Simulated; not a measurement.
# RbRe: one candidate structure, part 3 of 4

Aim: relax RbRe from this start, cinnabar type (P3_221, No. 154), and see where it ends.

DFT PBE, scalar-relativistic, plane waves, PAW. The steps go on from the part before.

### Step 4. Coarse relaxation

File input.yaml:

```yaml
crystal:
  lattice:
    - [5.3676374149, 0.0, 0.0]
    - [-2.6838187075, 4.6485103596, 0.0]
    - [0.0, 0.0, 6.1954672362]
  atoms:
    - { symbol: Rb, position: [0.7189500503, 0.0, 0.6666666667] }
    - { symbol: Rb, position: [0.0, 0.7189500503, 0.3333333333] }
    - { symbol: Rb, position: [0.2810499497, 0.2810499497, 0.0] }
    - { symbol: Re, position: [0.546692036, 0.0, 0.1666666667] }
    - { symbol: Re, position: [0.0, 0.546692036, 0.8333333333] }
    - { symbol: Re, position: [0.453307964, 0.453307964, 0.5] }
basis:
  ecutwfc: 420
kpoints:
  mp_grid: { grid: [6, 6, 4] }
hamiltonian:
  xc: pbe
scf:
  occupations: { method: gaussian, width: 0.1 }
  lower_state_search: "off"
output:
  forces: true
  stress: true
  eigenvalues: true
relax:
  adjacent_minimum: "off"
  f_tol: 0.04
  max_steps: 70
  cell: { stress_tol: 0.4 }
```

On the command line:

```
dft run input.yaml --threads 1 --pin off --max-ram 2560MiB --backend cpu --events-out ev --progress --plain --runs-dir out
```

The log of the run:

```text
Warning: RAYON_NUM_THREADS=1 ignored (pool sized by the plan → 1); use --threads N
Engine: dft, aarch64-unknown-linux-gnu
Pseudopotentials: kind: paw
Pseudopotential: Rb, paw, valence charge 9, recommended cutoff 420 eV (normal), Rb.paw
Pseudopotential: Re, paw, valence charge 15, recommended cutoff 420 eV (normal), Re.paw
Functional definition: PBE
  parameter kappa = 0.804
  parameter beta = 0.06672455060314922
  exchange = pbe_x(kappa = kappa, mu = beta*pi^2/3)
  correlation = pbe_c(beta = beta)
Crystal: 6 atoms, lattice volume = 154.586 Å³
Basis set: ecut = 420 eV, 3015 PW (Γ), exchange–correlation on 72×72×90 points (8 copies of the dense FFT grid, shifted against one another)
Bands: 44, of which v1, the nominal top of the filled ones, is band 36 counted from 1 (35 counted from 0)
Symmetry: 6 space group operations
Space group: P3221 (ITA 154), of the structure as read, at distance tolerance 5.4e-5 Å
k-points: 24 of 144 (time reversal used)
Non-local potential: Rb, projectors of the file, l = 0: 3, l = 1: 2, l = 2: 2
Non-local potential: Re, projectors of the file, l = 0: 3, l = 1: 2, l = 2: 2, l = 3: 1
PAW form: soft (Blöchl's): semilocal exchange-correlation on the pseudo side does not see the compensation charge
PAW one-centre angular grid: Rb, 110 points (default); XC on 64 Gauss nodes
PAW one-centre angular grid: Re, 590 points (default); XC on 64 Gauss nodes
Initial density: superposition of atomic densities (neutral atoms: chi_scale 0, normalization atom), corrected by the library's trained network
Initial wavefunctions: pseudopotential atomic-orbital guess
Functional: x = pbe(κ = 0.804, μ = 0.2195149727645171), c = pbe(β = 0.06672455060314922)
SCF iter   1: F=—  HF=-42386.659129 eV  |F-HF|=—  |Δ(HF+E_count)|=         —  Δρ=8.55e-3  dr2=8.93e-2  ethr=1.77e-3  ⟨swp⟩=6.8  Hψ=4091  notcnv=0
preconditioner: auto → Kerker (q_TF=auto, 2.402 Å⁻¹)  [metal: Δε(μ)=0.017 eV  Ē_g=6.599 eV  σ=0.100 eV  W_gap=0.09  n_scr=28 (ndim 8)  ℏωp=19.4 eV  f_vac=0.000  D(μ)=10.11/eV (n_scr^D=108)]
SCF iter   2: F=—  HF=-42386.647730 eV  |F-HF|=—  |Δ(HF+E_count)|=   1.14e-2  Δρ=3.99e-3  dr2=2.66e-2  ethr=1.24e-4  ⟨swp⟩=1.1  Hψ=1269  notcnv=0
SCF iter   3: F=—  HF=-42386.644677 eV  |F-HF|=—  |Δ(HF+E_count)|=   3.05e-3  Δρ=1.11e-3  dr2=2.81e-3  ethr=3.70e-5  ⟨swp⟩=2.0  Hψ=1285  notcnv=0
SCF iter   4: F=—  HF=-42386.644721 eV  |F-HF|=—  |Δ(HF+E_count)|=   4.33e-5  Δρ=2.99e-4  dr2=1.78e-4  ethr=3.91e-6  ⟨swp⟩=2.0  Hψ=1315  notcnv=0
SCF iter   5: F=—  HF=-42386.644777 eV  |F-HF|=—  |Δ(HF+E_count)|=   5.62e-5  Δρ=1.09e-4  dr2=1.94e-5  ethr=2.48e-7  ⟨swp⟩=2.2  Hψ=1522  notcnv=0
SCF iter   6: F=—  HF=-42386.644760 eV  |F-HF|=—  |Δ(HF+E_count)|=   1.66e-5  Δρ=3.92e-5  dr2=3.03e-6  ethr=2.69e-8  ⟨swp⟩=2.4  Hψ=1509  notcnv=0
SCF iter   7: F=—  HF=-42386.644761 eV  |F-HF|=—  |Δ(HF+E_count)|=   4.53e-7  Δρ=1.36e-5  dr2=4.27e-7  ethr=4.21e-9  ⟨swp⟩=2.0  Hψ=1260  notcnv=0
SCF iter   8: F=-42386.644761 eV  HF=-42386.644761 eV  |F-HF|=8.73e-11  |Δ(HF+E_count)|=   2.50e-8  Δρ=3.57e-6  dr2=2.38e-8  ethr=1.39e-10  ⟨swp⟩=8.7  Hψ=4066  notcnv=0
SCF 1 converged in 8 iterations: F = -42386.644761 eV  dr2 = 2.38e-8
relax step   1: F+E_penalty+E_count = -42386.64476074 eV  Δ(F+E_penalty+E_count) = +0.000e0 eV  max|allowed force component| = 7.802e-2 eV/Å  Δτ_max = 0.0000 Å  P = +0.194 GPa  Ω = 154.586 Å³  (8 SCF iters, dr2 threshold 1.00e-7 eV, accepted)
Crystal: 6 atoms, lattice volume = 154.941 Å³
Basis set: ecut = 420 eV, 3003 PW (Γ), exchange–correlation on 72×72×90 points (8 copies of the dense FFT grid, shifted against one another)
Initial density: handed on by an earlier stage of this run
Initial wavefunctions: those handed on with the density
iter 1 solved again at ethr=3.57e-6 eV; its pass at ethr=3.10e-3 eV (dr2=2.57e-3 eV) is discarded
SCF iter   1: F=—  HF=-42386.650507 eV  |F-HF|=—  |Δ(HF+E_count)|=         —  Δρ=1.35e-3  dr2=2.67e-3  ethr=3.57e-6  ⟨swp⟩=2.0  Hψ=5534  notcnv=0
preconditioner: auto → Kerker (q_TF=auto, 2.401 Å⁻¹)  [metal: Δε(μ)=0.012 eV  Ē_g=6.538 eV  σ=0.100 eV  W_gap=0.07  n_scr=28 (ndim 8)  ℏωp=19.3 eV  f_vac=0.000  D(μ)=10.76/eV (n_scr^D=108)]
SCF iter   2: F=—  HF=-42386.650072 eV  |F-HF|=—  |Δ(HF+E_count)|=   4.35e-4  Δρ=7.08e-4  dr2=8.23e-4  ethr=3.57e-6  ⟨swp⟩=1.0  Hψ=1056  notcnv=0
SCF iter   3: F=—  HF=-42386.649879 eV  |F-HF|=—  |Δ(HF+E_count)|=   1.93e-4  Δρ=1.37e-4  dr2=7.16e-5  ethr=1.14e-6  ⟨swp⟩=2.0  Hψ=1272  notcnv=0
SCF iter   4: F=—  HF=-42386.649836 eV  |F-HF|=—  |Δ(HF+E_count)|=   4.37e-5  Δρ=5.55e-5  dr2=6.93e-6  ethr=9.95e-8  ⟨swp⟩=2.0  Hψ=1386  notcnv=0
iter 5 did not close the SCF: its close was put off for the readings that it lacked (scf_convergence_deferred on its scf_iter line)
SCF iter   5: F=-42386.649836 eV  HF=-42386.649836 eV  |F-HF|=7.98e-8  |Δ(HF+E_count)|=   1.47e-7  Δρ=1.49e-5  dr2=4.78e-7  ethr=9.62e-9  ⟨swp⟩=2.2  Hψ=1508  notcnv=0
SCF iter   6: F=-42386.649836 eV  HF=-42386.649836 eV  |F-HF|=1.76e-9  |Δ(HF+E_count)|=   1.91e-7  Δρ=6.21e-6  dr2=5.38e-8  ethr=6.63e-10  ⟨swp⟩=3.2  Hψ=4041  notcnv=0
SCF 2 converged in 6 iterations: F = -42386.649836 eV  dr2 = 5.38e-8
relax step   2: F+E_penalty+E_count = -42386.64983605 eV  Δ(F+E_penalty+E_count) = -5.075e-3 eV  max|allowed force component| = 3.243e-2 eV/Å  Δτ_max = 0.0199 Å  P = +0.086 GPa  Ω = 154.941 Å³  energy of the carried Pulay correction = -7.789e-5 eV  (6 SCF iters, dr2 threshold 6.00e-7 eV, accepted)
Basis set: ecut = 420 eV, 3003 PW (Γ), exchange–correlation on 80×80×90 points (8 copies of the dense FFT grid, shifted against one another)
Initial wavefunctions: pseudopotential atomic-orbital guess (no wavefunctions were taken with the density)
iter 1 solved again at ethr=3.86e-7 eV; its pass at ethr=3.10e-3 eV (dr2=2.78e-4 eV) is discarded
SCF iter   1: F=—  HF=-42386.649750 eV  |F-HF|=—  |Δ(HF+E_count)|=         —  Δρ=2.48e-5  dr2=1.54e-7  ethr=3.86e-7  ⟨swp⟩=3.1  Hψ=6937  notcnv=0
eigensolver tolerance schedule: the retry pair's looser diagonalisation over-reported the residual by 1800.77 of it (diagonalisation noise at 0.29 of the residual, at the tolerance the schedule requests for it); recorded, not acted on — ethr = c·dr2/N_el stays at c = 1.0e-1
preconditioner: auto → Kerker (q_TF=auto, 2.401 Å⁻¹)  [metal: Δε(μ)=0.008 eV  Ē_g=6.539 eV  σ=0.100 eV  W_gap=0.04  n_scr=28 (ndim 8)  ℏωp=19.3 eV  f_vac=0.000  D(μ)=10.68/eV (n_scr^D=108)]
SCF iter   2: F=—  HF=-42386.649909 eV  |F-HF|=—  |Δ(HF+E_count)|=   1.60e-4  Δρ=1.21e-5  dr2=4.02e-8  ethr=2.14e-10  ⟨swp⟩=3.0  Hψ=2163  notcnv=0
SCF iter   3: F=—  HF=-42386.649910 eV  |F-HF|=—  |Δ(HF+E_count)|=   5.56e-7  Δρ=2.58e-6  dr2=6.95e-9  ethr=5.58e-11  ⟨swp⟩=2.7  Hψ=1635  notcnv=0
iter 4 did not close the SCF: its close was put off for the readings that it lacked (scf_convergence_deferred on its scf_iter line)
SCF iter   4: F=-42386.649910 eV  HF=-42386.649910 eV  |F-HF|=5.68e-10  |Δ(HF+E_count)|=   1.79e-8  Δρ=7.35e-7  dr2=1.48e-9  ethr=9.65e-12  ⟨swp⟩=2.4  Hψ=1437  notcnv=0
iter 5 did not close the SCF: its close was put off for the readings that it lacked (scf_convergence_deferred on its scf_iter line)
SCF iter   5: F=-42386.649910 eV  HF=-42386.649910 eV  |F-HF|=0.00e0  |Δ(HF+E_count)|=  8.37e-10  Δρ=2.49e-7  dr2=1.36e-10  ethr=2.06e-12  ⟨swp⟩=2.0  Hψ=1451  notcnv=0
SCF iter   6: F=-42386.649910 eV  HF=-42386.649910 eV  |F-HF|=1.46e-11  |Δ(HF+E_count)|=  3.64e-11  Δρ=6.55e-8  dr2=7.95e-12  ethr=1.00e-12  ⟨swp⟩=2.0  Hψ=2785  notcnv=0
SCF 3 converged in 6 iterations: F = -42386.649910 eV  dr2 = 7.95e-12
relax step   3: F+E_penalty+E_count = -42386.64990995 eV  Δ(F+E_penalty+E_count) = -7.390e-5 eV  max|allowed force component| = 3.248e-2 eV/Å  Δτ_max = 0.0000 Å  P = +0.086 GPa  Ω = 154.941 Å³  stress off target by 1.49e-1 GPa  SCF on the basis re-selected at this cell (its energy is not comparable with the rows above)  (6 SCF iters)
basis re-selected at this cell: Δ(F+E_penalty+E_count) = -7.390e-5 eV, ΔP = -0.000 GPa vs the last step (what re-selecting the basis moved, of the pressure what is left beyond the Pulay correction that the steps carried, after the strain that the cell walked since its last selection, with what the two solves' SCF thresholds leave and, on support functions, any second-order correction that the steps lacked; it is no measure of the basis error at this ecutwfc). The dense FFT grid was sized anew with the basis: this SCF ran on 40×40×45 points, the steps before it on 36×36×45, so part of this shift can come from that change (see relax.cell in the input reference). This SCF's stress stands 1.49e-1 GPa from its target on what of the cell is left free (relax.cell.stress_tol is 4.00e-1 GPa) and its largest allowed force component is 3.25e-2 eV/Å (relax.f_tol is 4.00e-2 eV/Å): within both
SCF converged after 6 iterations
Free energy (F): -42386.649910 eV
Harris-Foulkes:  -42386.649910 eV  (|F-HF|=1.46e-11)
Internal energy: -42386.596519 eV  (E = F + TS)
E sigma→0 (E₀):  -42386.623214 eV
Entropy (-TS):   -0.053391 eV (-8.899 meV/atom)
Fermi energy:    10.798608 eV
--- Per-component energies (eV) ---
  E_band       = -828.048523
  E_kinetic    = 2188.172235
  E_local      = -5498.436454  (includes V_loc(G=0)·N_el)
  E_nonlocal   = 688.626919
  E_hartree    = 1821.946880
  E_xc         = -1589.419258
  E_vxc        = -1305.432994  (∫ρ·V_xc dr)
  E_paw        = -33835.761443  (= ΣΔE_a)
  E_vpaw       = -544.871722  (= ΣTr[D̂ρ^β])
  E_aug_tail   = -0.000236  (compensation charges beyond the density's cutoff)
  E_ewald      = -6161.725160
  E_smearing   = -0.053391  (= −TS)
  E_closure    = -0.000000  (closes the sum)
  Σ components = -42386.649910   (vs F -42386.649910, Δ=0.00e0)
--- Forces (eV/Å), atoms counted from 1 ---
  atom   1  Rb     0.03248269     0.00000000     0.00000000
  atom   2  Rb    -0.01624134     0.02813083    -0.00000000
  atom   3  Rb    -0.01624134    -0.02813083     0.00000000
  atom   4  Re     0.01531273     0.00000000    -0.00000000
  atom   5  Re    -0.00765637     0.01326121     0.00000000
  atom   6  Re    -0.00765637    -0.01326121     0.00000000
  max |Σ_I F_I| component: 1.05e-16 eV/Å
--- Stress (GPa, compression-positive) ---
        0.054372      -0.000000      -0.000000
       -0.000000       0.054372       0.000000
       -0.000000       0.000000       0.148788
  P = ⅓ Tr σ = 0.0858 GPa (0.858 kbar)
--- Band table (eV; the first three rows and the last of 24) ---
  k-point 0: bands = ["-68.5670", "-68.5645", "-68.5645", "-30.5430", "-30.5418", "-30.5418", "-30.4497", "-30.4497", "-30.4342", "-30.4304", "-30.4208", "-30.4208", "-15.9934", "-15.7898", "-15.7898", "-0.9166", "-0.9166", "-0.4842", "-0.4814", "-0.1636", "-0.1636", "0.1652", "0.2676", "0.2676", "6.5775", "8.8461", "8.8461", "9.7270", "9.7270", "9.9108", "10.1016", "10.1494", "10.1494", "10.6733", "10.6733", "11.0352", "11.0352", "11.1677", "11.3038", "11.3038", "11.3846", "11.5143", "13.2716", "14.0624"]
  k-point 1: bands = ["-68.5667", "-68.5653", "-68.5639", "-30.5428", "-30.5424", "-30.5411", "-30.4534", "-30.4444", "-30.4354", "-30.4304", "-30.4258", "-30.4163", "-15.9723", "-15.8512", "-15.7467", "-0.8972", "-0.8963", "-0.6300", "-0.3117", "-0.1859", "-0.1608", "0.0698", "0.1515", "0.3226", "7.0368", "8.7209", "9.0752", "9.5265", "9.6554", "9.6955", "9.9990", "10.0932", "10.1224", "10.6181", "10.7421", "11.0487", "11.1429", "11.1966", "11.4326", "11.4460", "11.5974", "11.6947", "12.7257", "13.2230"]
  k-point 2: bands = ["-68.5661", "-68.5661", "-68.5637", "-30.5433", "-30.5414", "-30.5414", "-30.4548", "-30.4392", "-30.4392", "-30.4293", "-30.4293", "-30.4146", "-15.9183", "-15.9183", "-15.7311", "-0.8908", "-0.7838", "-0.7838", "-0.1958", "-0.1697", "-0.1697", "0.0050", "0.0050", "0.3366", "8.0837", "8.0837", "9.2611", "9.3556", "9.3556", "9.5533", "10.0398", "10.1189", "10.1189", "10.5426", "10.7390", "10.7390", "11.3494", "11.3533", "11.3533", "11.5608", "11.5608", "12.7107", "12.7107", "12.8999"]
  k-point 23: bands = ["-68.5661", "-68.5649", "-68.5649", "-30.5457", "-30.5424", "-30.5424", "-30.4462", "-30.4462", "-30.4359", "-30.4282", "-30.4233", "-30.4233", "-15.8884", "-15.8884", "-15.7785", "-1.2568", "-0.7899", "-0.7899", "-0.2847", "-0.2847", "-0.0243", "0.2260", "0.2260", "0.2924", "8.6087", "9.0016", "9.0016", "9.2859", "9.5413", "9.5413", "10.0927", "10.0927", "10.3729", "10.3729", "10.4933", "10.5214", "10.9293", "10.9293", "11.0960", "11.8107", "11.8859", "11.8859", "12.3429", "13.4553"]
--- Relaxed structure (2 steps of the walk, 2 accepted, 1 SCFs on fresh bases) ---
  F+E_penalty+E_count = -42386.64990995 eV   max|allowed force component| = 3.248e-2 eV/Å   (the final SCF, on the basis selected at the relaxed cell)
  cell:  # Å, volume = 154.9411 Å³
    - [5.3963300527629405, 2.902190796654887e-11, -1.4634886991073814e-18]
    - [-2.698165026406604, 4.673358912883616, 7.317443495564656e-19]
    - [-1.68919686354126e-18, -5.388671123833565e-30, 6.1438255338341525]
  atoms:
    - { symbol: Rb, position: [0.7152494470277106, 2.4537850974971264e-19, 0.6666666666666665] }
    - { symbol: Rb, position: [1.0434232444537321e-19, 0.7152494470277105, 0.33333333333333326] }
    - { symbol: Rb, position: [0.28475055297228946, 0.2847505529722894, 1.461837936506311e-19] }
    - { symbol: Re, position: [0.5480426574893954, 3.982267632953765e-20, 0.16666666666666663] }
    - { symbol: Re, position: [5.577200704237126e-17, 0.5480426574893954, 0.8333333333333333] }
    - { symbol: Re, position: [0.45195734251060454, 0.4519573425106045, 0.5] }
```

Wall time 46 s (1 thread of Arm Neoverse V2, shared host); peak memory 0.43 GiB.

Step by step:

| step | energy from step 1 (eV/cell) | largest force component (eV/Å) | pressure (GPa) | volume (Å³) |
| --- | --- | --- | --- | --- |
| 1 | 0.0000 | 0.0780 | 0.19 | 154.59 |
| 2 | -0.0051 | 0.0324 | 0.09 | 154.94 |
| 3 | -0.0051 | 0.0325 | 0.09 | 154.94 |

Step 1 is the start. Step 3 repeats the geometry before it on a plane-wave basis chosen anew for that cell, so its energy need not be comparable with the rows above.

|  | before | after | change |
| --- | --- | --- | --- |
| a (Å) | 5.368 | 5.396 | +0.5 % |
| b (Å) | 5.368 | 5.396 | +0.5 % |
| c (Å) | 6.195 | 6.144 | -0.8 % |
| volume (Å³/atom) | 25.76 | 25.82 | +0.2 % |
| shortest distance (Å) | 2.743 | 2.759 | +0.6 % |
| space group (0.01 Å) | P3_221 | P3_221 | same |

The run keeps the 6 symmetry operations of the start, so it could not have lowered the symmetry.

[end of part 3 of 4]
